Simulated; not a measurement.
# Cl₂HOY: an energy map over angle Cl3–Y2–O1 and angle Cl4–Y2–O1

A grid of calculations on Cl2HOY, SMILES [OH][Y]([Cl])[Cl], to see where the energy is lowest and how it rises around there.

Program: an electronic-structure code. Level of theory: RKS r2SCAN-D4/def2-TZVP. These are calculated values, not measurements.

## Step 1: Starting geometry

SMILES `[OH][Y]([Cl])[Cl]`, 5 atoms, charge 0, spin multiplicity 1.

Atoms are counted from 1 here; the program's logs count them from 0.

Bond lengths: O1–Y2 1.992 Å, O1–H5 0.967 Å, Y2–Cl3 2.469 Å, Y2–Cl4 2.469 Å. Angles: Y2–O1–H5 178.8°, O1–Y2–Cl3 119.2°, O1–Y2–Cl4 119.0°, Cl3–Y2–Cl4 121.7°.

Coordinates:

```csv
atom,x (Å),y (Å),z (Å)
O1,-1.1156,0.9555,0.1998
Y2,0.3904,-0.3108,-0.1134
Cl3,2.7027,0.4392,0.3204
Cl4,-0.1180,-2.6399,-0.7545
H5,-1.8596,1.5560,0.3477
```

This geometry comes from a loose relaxation at PBE in a small basis, which is not shown.

## Step 2: The minimum at this level

input.yaml

```yaml
crystal:
  periodic: [false, false, false]
  atoms:
    - { symbol: O, position_ang: [-1.115598, 0.955507, 0.199817] }
    - { symbol: "Y", position_ang: [0.390437, -0.310811, -0.113372] }
    - { symbol: Cl, position_ang: [2.702722, 0.439208, 0.320415] }
    - { symbol: Cl, position_ang: [-0.118008, -2.639911, -0.754516] }
    - { symbol: H, position_ang: [-1.859552, 1.556007, 0.347656] }
basis:
  gaussian: { orbitals: def2-TZVP }
hamiltonian:
  xc: r2scan
  dispersion: d4
output:
  forces: true
relax:
  f_tol: 0.003
  max_steps: 120
```

Started as:

```console
$ dft run input.yaml --threads 1 --pin off --max-ram 2560MiB --backend cpu --events-out ev --progress --plain --runs-dir out
```

Output, cut to the lines that bear on the results:

```text
Warning: RAYON_NUM_THREADS=1 ignored (pool sized by the plan → 1); use --threads N
[...]
Functional definition: r2SCAN
[...]
1043 factors; their error is unknown
[...]
mean field -28157.85896072 eV, -1034.7822307242 hartree, gradient 1.1e-5 eV, S^2 0.000000; 0 other end points of the search recorded, 0 dependent functions left out
[...]
reference -28157.85898321 eV, -1034.7822315507 hartree; 27, 27 occupied and 124, 124 virtual orbitals, 1043 factors
relax step   1: F+E_penalty+E_count = -28157.88582027 eV  Δ(F+E_penalty+E_count) = +0.000e0 eV  max|allowed force component| = 4.553e-1 eV/Å  Δτ_max = 0.0000 Å  (30 SCF iters, accepted)
[...]
relax step   6: F+E_penalty+E_count = -28157.88990073 eV  Δ(F+E_penalty+E_count) = +2.791e-6 eV  max|allowed force component| = 7.976e-3 eV/Å  Δτ_max = 0.0100 Å  (33 SCF iters, rejected (line search))
[...]
relax step   7: F+E_penalty+E_count = -28157.88990838 eV  Δ(F+E_penalty+E_count) = -4.851e-6 eV  max|allowed force component| = 9.701e-4 eV/Å  Δτ_max = 0.0050 Å  (33 SCF iters, accepted)
1043 factors; their error is unknown
[...]
mean field -28157.86304113 eV, -1034.7823806764 hartree, gradient 4.3e-5 eV, S^2 0.000000; 1 other end points of the search recorded, 0 dependent functions left out
[...]
reference -28157.86306361 eV, -1034.7823815027 hartree; 27, 27 occupied and 124, 124 virtual orbitals, 1043 factors
Total energy: -28157.88993086 eV, -1034.7833688558 hartree
Atom 0 at    -1.116669     0.946787     0.201360 Å, force     0.000298     0.000121     0.000080 eV/Å
Atom 1 at     0.385331    -0.326200    -0.071258 Å, force     0.000464    -0.000970     0.000010 eV/Å
Atom 2 at     2.695864     0.458596     0.308424 Å, force    -0.000146     0.000177    -0.000054 eV/Å
Atom 3 at    -0.125679    -2.638501    -0.771854 Å, force    -0.000045     0.000326    -0.000005 eV/Å
Atom 4 at    -1.838846     1.559318     0.333328 Å, force    -0.000570     0.000346    -0.000031 eV/Å
Dipole moment:    -0.501716     0.426645     0.088335 e Å
```

Wall time 82 s (1 thread of Arm Neoverse V1, shared host); peak memory 0.21 GiB.

Relaxation path:

```csv
step,energy from step 1 (eV),largest force component (eV/Å)
1,0.0000,0.4553
2,-0.0036,0.1099
3,-0.0039,0.0144
4,-0.0041,0.0043
5,-0.0041,0.0019
6,-0.0041,0.0080
7,-0.0041,0.0010
```

Close pairs (by a distance rule), those that changed most:

```
  bond  before (Å)  after (Å)  change (Å)
 O1–H5       0.967      0.956      -0.011
 O1–Y2       1.992      1.988      -0.005
Y2–Cl4       2.469      2.470      +0.001
Y2–Cl3       2.469      2.470      +0.000
```

## Step 3: The grid

The axes are (1) angle Cl3–Y2–O1: 7 values from 93.8 to 143.8 °; (2) angle Cl4–Y2–O1: 7 values from 83.8 to 153.8 °.

Nothing else is relaxed (all other coordinates rigid). Energies count from the relaxed molecule at the same level.

Of the runs on the grid, 3 are shown in the steps below; the others differ only in the two coordinates.

## Step 4: Grid point angle Cl3–Y2–O1 = 102.2°, angle Cl4–Y2–O1 = 118.8°

input.yaml

```yaml
crystal:
  periodic: [false, false, false]
  atoms:
    - { symbol: O, position_ang: [-1.116669, 0.946787, 0.20136] }
    - { symbol: "Y", position_ang: [0.385331, -0.3262, -0.071258] }
    - { symbol: Cl, position_ang: [2.353373, 1.066587, 0.46314] }
    - { symbol: Cl, position_ang: [-0.126927, -2.638225, -0.771854] }
    - { symbol: H, position_ang: [-1.838846, 1.559318, 0.333328] }
basis:
  gaussian: { orbitals: def2-TZVP }
hamiltonian:
  xc: r2scan
  dispersion: d4
output:
  forces: true
```

Started as:

```console
$ dft run input.yaml --threads 1 --pin off --max-ram 2560MiB --backend cpu --events-out ev --progress --plain --runs-dir out
```

Output, cut to the lines that bear on the results:

```text
Warning: RAYON_NUM_THREADS=1 ignored (pool sized by the plan → 1); use --threads N
[...]
[... 1 set-up line as earlier in the session ...]
[...]
1043 factors; their error is unknown
[...]
mean field -28157.75109851 eV, -1034.7782668611 hartree, gradient 5.1e-5 eV, S^2 0.000000; 0 other end points of the search recorded, 0 dependent functions left out
[...]
reference -28157.75112150 eV, -1034.7782677059 hartree; 27, 27 occupied and 124, 124 virtual orbitals, 1043 factors
Total energy: -28157.77792966 eV, -1034.7792528876 hartree
Atom 0 at    -1.116669     0.946787     0.201360 Å, force     0.033751    -0.354209    -0.101114 eV/Å
Atom 1 at     0.385331    -0.326200    -0.071258 Å, force    -0.339787     0.778835     0.204021 eV/Å
Atom 2 at     2.353373     1.066587     0.463140 Å, force     0.231247    -0.224939    -0.050167 eV/Å
Atom 3 at    -0.126927    -2.638225    -0.771854 Å, force     0.069592    -0.186649    -0.049255 eV/Å
Atom 4 at    -1.838846     1.559318     0.333328 Å, force     0.005197    -0.013038    -0.003485 eV/Å
Dipole moment:    -0.358893     0.172363     0.023487 e Å
```

It took 10 s on 1 thread of Arm Neoverse V1, shared host; peak memory 0.2 GiB.

Energy on the map's scale: 11 kJ/mol.

## Step 5: Point angle Cl3–Y2–O1 = 118.8°, angle Cl4–Y2–O1 = 118.8°

input.yaml: that of step 4 with these lines changed.

```diff
@@ -5,3 +5,3 @@
     - { symbol: "Y", position_ang: [0.385331, -0.3262, -0.071258] }
-    - { symbol: Cl, position_ang: [2.353373, 1.066587, 0.46314] }
+    - { symbol: Cl, position_ang: [2.695239, 0.460225, 0.308858] }
     - { symbol: Cl, position_ang: [-0.126927, -2.638225, -0.771854] }
```

Started as:

```console
$ dft run input.yaml --threads 1 --pin off --max-ram 2560MiB --backend cpu --events-out ev --progress --plain --runs-dir out
```

Output, cut to the lines that bear on the results:

```text
Warning: RAYON_NUM_THREADS=1 ignored (pool sized by the plan → 1); use --threads N
[...]
[... 1 set-up line as earlier in the session ...]
[...]
1043 factors; their error is unknown
[...]
mean field -28157.86304086 eV, -1034.7823806667 hartree, gradient 2.5e-5 eV, S^2 0.000000; 0 other end points of the search recorded, 0 dependent functions left out
[...]
reference -28157.86306335 eV, -1034.7823814931 hartree; 27, 27 occupied and 124, 124 virtual orbitals, 1043 factors
Total energy: -28157.88992992 eV, -1034.7833688212 hartree
Atom 0 at    -1.116669     0.946787     0.201360 Å, force     0.001127    -0.000728    -0.000114 eV/Å
Atom 1 at     0.385331    -0.326200    -0.071258 Å, force    -0.001780     0.001291     0.000520 eV/Å
Atom 2 at     2.695239     0.460225     0.308858 Å, force     0.000455    -0.000617    -0.000245 eV/Å
Atom 3 at    -0.126927    -2.638225    -0.771854 Å, force     0.000719    -0.000233    -0.000117 eV/Å
Atom 4 at    -1.838846     1.559318     0.333328 Å, force    -0.000520     0.000287    -0.000045 eV/Å
Dipole moment:    -0.500935     0.425849     0.088154 e Å
```

Run time: 10 s. Hardware: 1 thread of Arm Neoverse V1, shared host; peak memory 0.2 GiB.

On the map this point reads 0 kJ/mol.

## Step 6: Point angle Cl3–Y2–O1 = 110.5°, angle Cl4–Y2–O1 = 83.8°

input.yaml

```yaml
crystal:
  periodic: [false, false, false]
  atoms:
    - { symbol: O, position_ang: [-1.116669, 0.946787, 0.20136] }
    - { symbol: "Y", position_ang: [0.385331, -0.3262, -0.071258] }
    - { symbol: Cl, position_ang: [2.546947, 0.77494, 0.390839] }
    - { symbol: Cl, position_ang: [-1.417278, -1.913919, -0.644369] }
    - { symbol: H, position_ang: [-1.838846, 1.559318, 0.333328] }
basis:
  gaussian: { orbitals: def2-TZVP }
hamiltonian:
  xc: r2scan
  dispersion: d4
output:
  forces: true
```

Started as:

```console
$ dft run input.yaml --threads 1 --pin off --max-ram 2560MiB --backend cpu --events-out ev --progress --plain --runs-dir out
```

Output, cut to the lines that bear on the results:

```text
Warning: RAYON_NUM_THREADS=1 ignored (pool sized by the plan → 1); use --threads N
[...]
[... 1 set-up line as earlier in the session ...]
[...]
1043 factors; their error is unknown
[...]
mean field -28157.21830488 eV, -1034.7586870561 hartree, gradient 5.5e-5 eV, S^2 0.000000; 0 other end points of the search recorded, 0 dependent functions left out
[...]
reference -28157.21832867 eV, -1034.7586879306 hartree; 27, 27 occupied and 124, 124 virtual orbitals, 1043 factors
Total energy: -28157.24541616 eV, -1034.7596833773 hartree
Atom 0 at    -1.116669     0.946787     0.201360 Å, force     0.961918     0.215028     0.122287 eV/Å
Atom 1 at     0.385331    -0.326200    -0.071258 Å, force    -1.703477     0.830930     0.130745 eV/Å
Atom 2 at     2.546947     0.774940     0.390839 Å, force     0.422784    -0.084128     0.003914 eV/Å
Atom 3 at    -1.417278    -1.913919    -0.644369 Å, force     0.301199    -0.923881    -0.247140 eV/Å
Atom 4 at    -1.838846     1.559318     0.333328 Å, force     0.017577    -0.037948    -0.009806 eV/Å
Dipole moment:     0.128029    -0.012959     0.000790 e Å
```

Wall time 10 s (1 thread of Arm Neoverse V1, shared host); peak memory 0.2 GiB.

On the map this point reads 62 kJ/mol.

## Step 7: All points together

49 points were computed. Energies in kJ/mol, from the relaxed molecule at the same level:

| angle Cl4–Y2–O1 (°) ↓, angle Cl3–Y2–O1 (°) → | 93.8 | 102.2 | 110.5 | 118.8 | 127.2 | 135.5 | 143.8 |
| --- | --- | --- | --- | --- | --- | --- | --- |
| 153.8 | 36 | 31 | 34 | 48 | 75 | 124 | 220 |
| 142.2 | 26 | 16 | 15 | 20 | 34 | 58 | 99 |
| 130.5 | 22 | 10 | 4 | 5 | 12 | 25 | 47 |
| 118.8 | 26 | 11 | 3 | 0 | 3 | 10 | 23 |
| 107.2 | 36 | 20 | 10 | 5 | 5 | 8 | 16 |
| 95.5 | 56 | 40 | 29 | 22 | 19 | 20 | 24 |
| 83.8 | 90 | 74 | 62 | 55 | 50 | 49 | 51 |

The dipole moment (D) at each point:

| angle Cl4–Y2–O1 (°) ↓, angle Cl3–Y2–O1 (°) → | 93.8 | 102.2 | 110.5 | 118.8 | 127.2 | 135.5 | 143.8 |
| --- | --- | --- | --- | --- | --- | --- | --- |
| 153.8 | 4.5 | 4.9 | 5.3 | 5.7 | 6.1 | 6.5 | 6.9 |
| 142.2 | 3.5 | 4.0 | 4.4 | 4.9 | 5.4 | 5.8 | 6.3 |
| 130.5 | 2.4 | 3.0 | 3.5 | 4.1 | 4.6 | 5.1 | 5.6 |
| 118.8 | 1.3 | 1.9 | 2.6 | 3.2 | 3.8 | 4.4 | 5.0 |
| 107.2 | 0.3 | 0.9 | 1.6 | 2.3 | 3.0 | 3.7 | 4.4 |
| 95.5 | 1.0 | 0.2 | 0.6 | 1.4 | 2.2 | 3.0 | 3.7 |
| 83.8 | 2.1 | 1.3 | 0.6 | 0.7 | 1.4 | 2.2 | 3.0 |

## Step 8: What came out

| quantity | value |
| --- | --- |
| lowest point | angle Cl3–Y2–O1 = 118.8°, angle Cl4–Y2–O1 = 118.8°, 0 kJ/mol |
| highest computed point | angle Cl3–Y2–O1 = 143.8°, angle Cl4–Y2–O1 = 153.8°, 220 kJ/mol above the lowest |
| dipole moment (D) | 0.2 at angle Cl3–Y2–O1 = 102.2°, angle Cl4–Y2–O1 = 95.5° to 6.9 at angle Cl3–Y2–O1 = 143.8°, angle Cl4–Y2–O1 = 153.8°; 3.2 at the lowest point |
| time for the whole task | 10 min on 1 thread, shared host |

**Reading.** The lowest computed point is at angle Cl3–Y2–O1 = 118.8°, angle Cl4–Y2–O1 = 118.8°, 0 kJ/mol from the relaxed molecule at the same level. The grid shows no other well, apart from its symmetry copies. The highest computed point, angle Cl3–Y2–O1 = 143.8°, angle Cl4–Y2–O1 = 153.8°, lies 220 kJ/mol above the lowest. Round the minimum the valley is somewhat tilted: raising angle Cl3–Y2–O1 shifts the best value of angle Cl4–Y2–O1 downwards (coupling k₁₂/√(k₁₁k₂₂) about 0.5).
